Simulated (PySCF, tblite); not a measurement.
# C₆H₁₀Ge: geometry, infrared bands and NMR shifts

What infrared bands and NMR shifts should C₆H₁₀Ge (`C=CC#C[C@@H](C)[GeH3]`) show?

Programs: tblite 0.8.0 and PySCF 2.14.0, with density-fitted response routines of our own. Each step states its level of theory. These are calculated values for one molecule in the gas phase, unless marked as measured. Atoms are numbered from 0 throughout.

**1. The molecule as given**

17 atoms, charge 0, multiplicity 1; geometry from: force field or distance geometry start.

Bonds of the start (Å): C0–C1 1.35, C1–C2 1.44, C2–C3 1.23, C3–C4 1.47, C4–C5 1.54, C4–Ge6 1.95, C0–H7 1.08, C0–H8 1.09, C1–H9 1.08, C4–H10 1.11, C5–H11 1.11, C5–H12 1.10, C5–H13 1.12, Ge6–H14 1.54, Ge6–H15 1.52, Ge6–H16 1.55.

**2. Geometry optimisation with GFN2-xTB**

What the job is given:

```
{"job": {"kind": "relax", "xc": "GFN2-xTB", "basis": "xTB"}, "charge": 0, "multiplicity": 1}
C      3.622000    -0.272400     0.699200
C      2.785400     0.633600     0.144300
C      1.374000     0.459200     0.345500
C      0.162500     0.347400     0.504600
C     -1.279400     0.186600     0.710200
C     -2.030200     1.268800    -0.088500
Ge    -1.814300    -1.577900     0.083800
H      3.264800    -1.108500     1.279200
H      4.683000    -0.088100     0.520900
H      3.185500     1.470600    -0.418300
H     -1.559800     0.245000     1.785700
H     -3.063500     0.955200    -0.323400
H     -1.479600     1.576500    -0.983600
H     -2.021400     2.167600     0.585600
H     -0.605100    -2.522000     0.208400
H     -2.290300    -1.533600    -1.360700
H     -2.940800    -2.196000     0.946700
```

On the command line:

```sh
OMP_NUM_THREADS=1 python probes_run.py task.json out
```

The driver reads the jobs from task.json and runs them one after another.

Log:

```text
step      E/eV     max force
  0    -537.34991    1.721
  1    -537.45222    3.030
  2    -537.52516    1.893
  3    -537.58694    0.869
  4    -537.61360    0.325
  5    -537.62966    0.306
  6    -537.64019    0.235
  7    -537.64600    0.261
  8    -537.65237    0.240
  9    -537.65660    0.143
 10    -537.65924    0.100
 11    -537.66111    0.116
 12    -537.66294    0.130
 13    -537.66458    0.101
 14    -537.66582    0.088
 15    -537.66678    0.081
 16    -537.66777    0.087
 17    -537.66908    0.107
 18    -537.67083    0.118
 19    -537.67300    0.122
 20    -537.67536    0.155
 21    -537.67787    0.162
 22    -537.68068    0.156
 23    -537.68371    0.121
 24    -537.68677    0.128
 25    -537.68962    0.132
 26    -537.69216    0.102
 27    -537.69435    0.112
 28    -537.69634    0.095
 29    -537.69830    0.107
 30    -537.70005    0.103
 31    -537.69966    0.253
 32    -537.70260    0.107
 33    -537.70354    0.072
 34    -537.70489    0.081
 35    -537.70571    0.079
 36    -537.70681    0.070
 37    -537.70775    0.060
 38    -537.70876    0.082
 39    -537.70957    0.072
 40    -537.71017    0.055
 41    -537.71062    0.061
 42    -537.71110    0.074
 43    -537.71175    0.098
 44    -537.71255    0.102
 45    -537.71334    0.059
 46    -537.71387    0.047
 47    -537.71414    0.045
 48    -537.71444    0.048
 49    -537.71480    0.041
 50    -537.71513    0.050
 51    -537.71542    0.052
 52    -537.71572    0.042
 53    -537.71604    0.051
 54    -537.71633    0.043
 55    -537.71658    0.036
 56    -537.71681    0.038
 57    -537.71714    0.045
 58    -537.71769    0.062
 59    -537.71846    0.070
 60    -537.71926    0.058
 61    -537.71992    0.063
 62    -537.72041    0.063
 63    -537.72113    0.064
 64    -537.72207    0.066
 65    -537.72285    0.053
 66    -537.72329    0.051
 67    -537.72362    0.048
 68    -537.72406    0.065
 69    -537.72474    0.075
 70    -537.72545    0.049
 71    -537.72588    0.050
 72    -537.72615    0.055
 73    -537.72643    0.045
 74    -537.72687    0.030
 75    -537.72718    0.031
 76    -537.72744    0.033
 77    -537.72759    0.033
 78    -537.72778    0.033
 79    -537.72815    0.030
 80    -537.72863    0.036
 81    -537.72904    0.036
 82    -537.72930    0.032
 83    -537.72951    0.034
 84    -537.72983    0.037
 85    -537.73027    0.045
 86    -537.73072    0.042
 87    -537.73104    0.042
 88    -537.73128    0.037
 89    -537.73149    0.038
 90    -537.73168    0.039
 91    -537.73180    0.029
 92    -537.73187    0.017
 93    -537.73192    0.015
 94    -537.73196    0.014
 95    -537.73203    0.013
 96    -537.73208    0.014
 97    -537.73213    0.015
 98    -537.73218    0.016
 99    -537.73227    0.019
100    -537.73239    0.025
101    -537.73252    0.023
102    -537.73262    0.022
103    -537.73269    0.019
104    -537.73274    0.017
105    -537.73280    0.051
106    -537.73285    0.058
107    -537.73292    0.021
108    -537.73297    0.026
109    -537.73300    0.024
110    -537.73304    0.017
111    -537.73307    0.017
112    -537.73310    0.012
113    -537.73311    0.007
```

Hardware: 1 thread of Arm Neoverse V2, shared host.

Step by step: (not every step is listed)

```csv
step,energy from step 0 (eV),largest force (eV/Å)
0,0.0000,1.7208
1,-0.1023,3.0304
2,-0.1753,1.8933
3,-0.2370,0.8686
4,-0.2637,0.3254
5,-0.2797,0.3057
6,-0.2903,0.2347
7,-0.2961,0.2607
8,-0.3025,0.2396
18,-0.3209,0.1180
28,-0.3464,0.0953
38,-0.3588,0.0816
48,-0.3645,0.0478
58,-0.3678,0.0620
68,-0.3741,0.0650
78,-0.3779,0.0328
88,-0.3814,0.0371
98,-0.3823,0.0164
108,-0.3831,0.0263
109,-0.3831,0.0243
110,-0.3831,0.0168
111,-0.3832,0.0168
112,-0.3832,0.0124
113,-0.3832,0.0073
```

Distances of close pairs at the start and the end, largest changes first:

```csv
bond,before (Å),after (Å),change (Å)
C4–Ge6,1.947,1.999,+0.052
Ge6–H16,1.548,1.500,-0.048
Ge6–H14,1.539,1.495,-0.044
C5–H13,1.124,1.089,-0.034
C1–C2,1.436,1.409,-0.027
Ge6–H15,1.522,1.495,-0.027
C0–C1,1.352,1.329,-0.024
C3–C4,1.465,1.443,-0.023
```

The final coordinates are the input of the step that follows.

**3. Vibrational analysis with GFN2-xTB**

What the job is given:

```
{"job": {"kind": "ir", "xc": "GFN2-xTB", "basis": "xTB"}, "charge": 0, "multiplicity": 1}
C      3.679204    -0.144131     0.667415
C      2.739667     0.611878     0.109586
C      1.359583     0.430639     0.329796
C      0.179014     0.291009     0.528539
C     -1.241922     0.139609     0.726999
C     -2.016423     1.284476     0.074052
Ge    -1.824555    -1.629772     0.001488
H      3.428865    -0.954989     1.331122
H      4.725531     0.023871     0.478009
H      2.999414     1.424369    -0.559372
H     -1.439037     0.136572     1.806203
H     -3.086260     1.156869     0.237453
H     -1.830625     1.304109    -0.999027
H     -1.711882     2.243536     0.491449
H     -1.096287    -2.758668     0.657321
H     -1.577706    -1.716617    -1.470257
H     -3.293580    -1.830729     0.228775
```

Log:

```text
mode    cm-1     km/mol
  1      23.0      0.03
  2      64.6      0.12
  3      94.2      0.16
  4     122.1      0.58
  5     172.0      0.26
  6     192.6      1.11
  7     208.5      0.12
  8     232.4      2.36
  9     335.2      2.58
 10     418.5     18.61
 11     441.9     15.40
 12     499.4     35.43
 13     515.6     18.12
 14     599.0     45.90
 15     652.3      5.69
 16     749.0     28.09
 17     764.7    501.46
 18     847.9    117.35
 19     856.4    110.81
 20     872.8     11.44
 21     973.4      1.09
 22     991.1     17.75
 23    1000.8     22.90
 24    1052.1      3.24
 25    1076.5      1.75
 26    1154.4      9.72
 27    1207.8     19.22
 28    1264.4      2.06
 29    1291.0      0.47
 30    1407.4      2.08
 31    1408.9      0.27
 32    1487.6      2.50
 33    1499.2      4.99
 34    1662.6     11.16
 35    1965.1    179.42
 36    2058.3    469.17
 37    2079.3    470.99
 38    2343.7     76.38
 39    2878.2     44.83
 40    3002.8     41.13
 41    3010.2     43.09
 42    3017.9     20.95
 43    3029.7     39.65
 44    3104.3     17.93
 45    3131.5     51.83
```

Hardware: 1 thread of Arm Neoverse V2, shared host.

The strongest bands and the atoms that carry them (share of the mass-weighted mode):

```csv
cm⁻¹,km/mol,atoms
765,501.5,"H16 33 %, H14 33 %, H15 30 %"
848,117.3,"H16 50 %, H14 33 %, H15 15 %"
856,110.8,"H15 50 %, H14 31 %, H16 16 %"
1965,179.4,"H16 54 %, H14 23 %, H15 22 %"
2058,469.2,"H16 44 %, H14 27 %, H15 27 %"
2079,471.0,"H15 50 %, H14 48 %"
2344,76.4,"C2 50 %, C3 49 %"
3132,51.8,"H8 52 %, H7 37 %"
```

**4. Nuclear shieldings: PBE0/pcSseg-1**

Settings changed since step 3:

```diff
@@ -1,2 +1,2 @@
-{"job": {"kind": "ir", "xc": "GFN2-xTB", "basis": "xTB"}, "charge": 0, "multiplicity": 1}
+{"job": {"kind": "nmr", "xc": "PBE0", "basis": "pcSseg-1"}, "charge": 0, "multiplicity": 1}
 C      3.679204    -0.144131     0.667415
```

With the program's defaults for keys left out, this is: GIAO PBE0/pcSseg-1 NMR shielding, non-relativistic, gas phase.

Log:

```text
coarse grid: 63216 points
cycle   1  E = -2310.6860045328  dE =  1.051e-01  |g| = 9.062e-01  |ddm| = 4.073e+00
cycle   2  E = -2310.6759786821  dE =  1.003e-02  |g| = 8.871e-01  |ddm| = 1.196e+00
cycle   3  E = -2310.7599586127  dE = -8.398e-02  |g| = 9.137e-02  |ddm| = 6.786e-01
cycle   4  E = -2310.7604636943  dE = -5.051e-04  |g| = 5.596e-02  |ddm| = 9.933e-02
cycle   5  E = -2310.7611795729  dE = -7.159e-04  |g| = 1.459e-02  |ddm| = 4.917e-02
cycle   6  E = -2310.7612300471  dE = -5.047e-05  |g| = 2.706e-03  |ddm| = 1.373e-02
cycle   7  E = -2310.7612318657  dE = -1.819e-06  |g| = 6.666e-04  |ddm| = 3.546e-03
final grid: 134008 points
cycle   8  E = -2310.7612665432  dE =  5.133e-08  |g| = 8.588e-04  |ddm| = 3.149e-03
cycle   9  E = -2310.7612662855  dE =  2.578e-07  |g| = 1.310e-03  |ddm| = 1.983e-03
cycle  10  E = -2310.7612667226  dE = -4.371e-07  |g| = 2.391e-04  |ddm| = 1.190e-03
cycle  11  E = -2310.7612667366  dE = -1.398e-08  |g| = 3.755e-05  |ddm| = 2.143e-04
cycle  12  E = -2310.7612667369  dE = -3.270e-10  |g| = 1.180e-05  |ddm| = 4.163e-05
converged SCF energy = -2310.7612667369

GIAO shielding tensors (ppm)
atom      isotropic    diamagn.    paramagn.     s11        s22        s33       span
  0 C       53.927     254.829    -200.902    -69.385     67.167    164.000    233.386
  1 C       61.523     262.182    -200.659    -52.359     73.287    163.640    216.000
  2 C       99.096     258.266    -159.170     13.766     18.338    265.184    251.418
  3 C       82.580     263.594    -181.015      6.306     17.036    224.396    218.091
  4 C      173.516     250.706     -77.190    165.904    172.672    181.972     16.068
  5 C      165.699     246.067     -80.369    151.288    159.319    186.488     35.200
  6 Ge    1536.744    2755.997   -1219.253   1452.486   1471.983   1685.764    233.278
  7 H       25.844      32.747      -6.903     22.071     25.108     30.354      8.283
  8 H       26.070      27.767      -1.698     23.062     25.667     29.480      6.418
  9 H       25.641      31.165      -5.524     22.701     25.868     28.355      5.654
 10 H       29.223      31.195      -1.972     25.482     26.739     35.448      9.966
 11 H       30.443      29.309       1.134     25.161     28.726     37.442     12.281
 12 H       30.299      30.201       0.098     26.546     28.850     35.500      8.954
 13 H       29.944      29.314       0.630     25.385     27.430     37.019     11.634
 14 H       27.927      29.702      -1.775     21.237     23.081     39.464     18.227
 15 H       28.152      29.703      -1.551     22.082     23.549     38.824     16.742
 16 H       28.001      29.576      -1.575     21.205     22.914     39.886     18.681
```

Run time: 29 s. Hardware: 1 thread of Arm Neoverse V2, shared host; peak memory 0.99 GiB.

The references, computed at this level on geometries of the same kind, shield at (ppm): 1H TMS 31.72, 13C TMS 186.9, 73Ge GeMe4 1331. Their shielding less the atom's gives the shift. The references are single molecules in the gas phase. Atoms listed in one row are averaged.

```csv
atoms,environment,σ (ppm),δ (ppm)
C0,terminal =CH2 carbon,53.9,133.0
C1,alkene CH,61.5,125.4
C3,alkyne carbon,82.6,104.3
C2,alkyne carbon,99.1,87.8
C5,methyl carbon,165.7,21.2
C4,propargylic sp3 CH bonded to Ge,173.5,13.4
H9,hydrogen on an alkene CH,25.64,6.08
H7,hydrogen on a terminal =CH2 carbon,25.84,5.87
H8,hydrogen on a terminal =CH2 carbon,26.07,5.65
"H14, H15, H16",hydrogen on a germanium bonded to C,28.03,3.69
H10,hydrogen on a propargylic sp3 CH bonded to Ge,29.22,2.49
"H11, H12, H13",hydrogen on a methyl carbon,30.23,1.49
Ge6,"germanium bonded to C, 3 H",1537,-206
```

Charges from the same density, by scheme (e):

```csv
atoms,Mulliken,IAO,Hirshfeld,ESP fit
C0,-0.14,-0.30,-0.09,-0.41
C1,-0.31,-0.15,-0.04,-0.11
C2,-0.07,-0.07,-0.06,0.03
C3,0.16,-0.05,-0.05,-0.28
C4,-0.62,-0.33,-0.08,0.22
C5,-0.19,-0.40,-0.11,-0.48
Ge6,0.29,0.49,0.31,0.17
```

Mayer bond orders: C0–C1 1.92, C1–C2 1.21, C2–C3 2.37, C3–C4 0.99, C4–C5 1.02, C4–Ge6 0.87.

**5. What came out**

| quantity | value |
| --- | --- |
| strongest single infrared mode (GFN2-xTB) | 765 cm⁻¹, 501 km/mol |
| zero-point energy (GFN2-xTB) | 79.7 kcal/mol |
| 13C shifts against TMS (PBE0/pcSseg-1) | 133.0, 125.4, 104.3, 87.8, 21.2, 13.4 ppm |
| 1H shifts against TMS (PBE0/pcSseg-1, means over atoms taken as alike) | 6.08, 5.87, 5.65, 3.69, 2.49, 1.49 ppm |
| 73Ge shifts against GeMe4 (PBE0/pcSseg-1) | -206 ppm |

Over 113 steps the energy fell by 0.383 eV; of the close pairs, C4–Ge6 changed most, 1.947 to 1.999 Å. All 45 modes are real, so the xTB geometry is a minimum. The strongest single mode, at 765 cm⁻¹, has its largest shares on H16, H14 and H15 (the list is cut at 3 atoms). GFN2-xTB is a fitted tight-binding method: band positions and strengths are rough. Its intensities can rank the bands wrongly. The most deshielded carbon is C0 (terminal =CH2 carbon), at 133.0 ppm: an sp2 carbon of a C=C bond. The most deshielded hydrogen is H9 (hydrogen on an alkene CH), at 6.08 ppm: attached to an sp2 carbon and in the plane of the double bond. At PBE0/pcSseg-1: Shielding is most anisotropic at C2 (span 251 ppm, paramagnetic term -159 ppm). Spin-orbit coupling is left out, which matters for shieldings and couplings at and beside the heavy atoms.
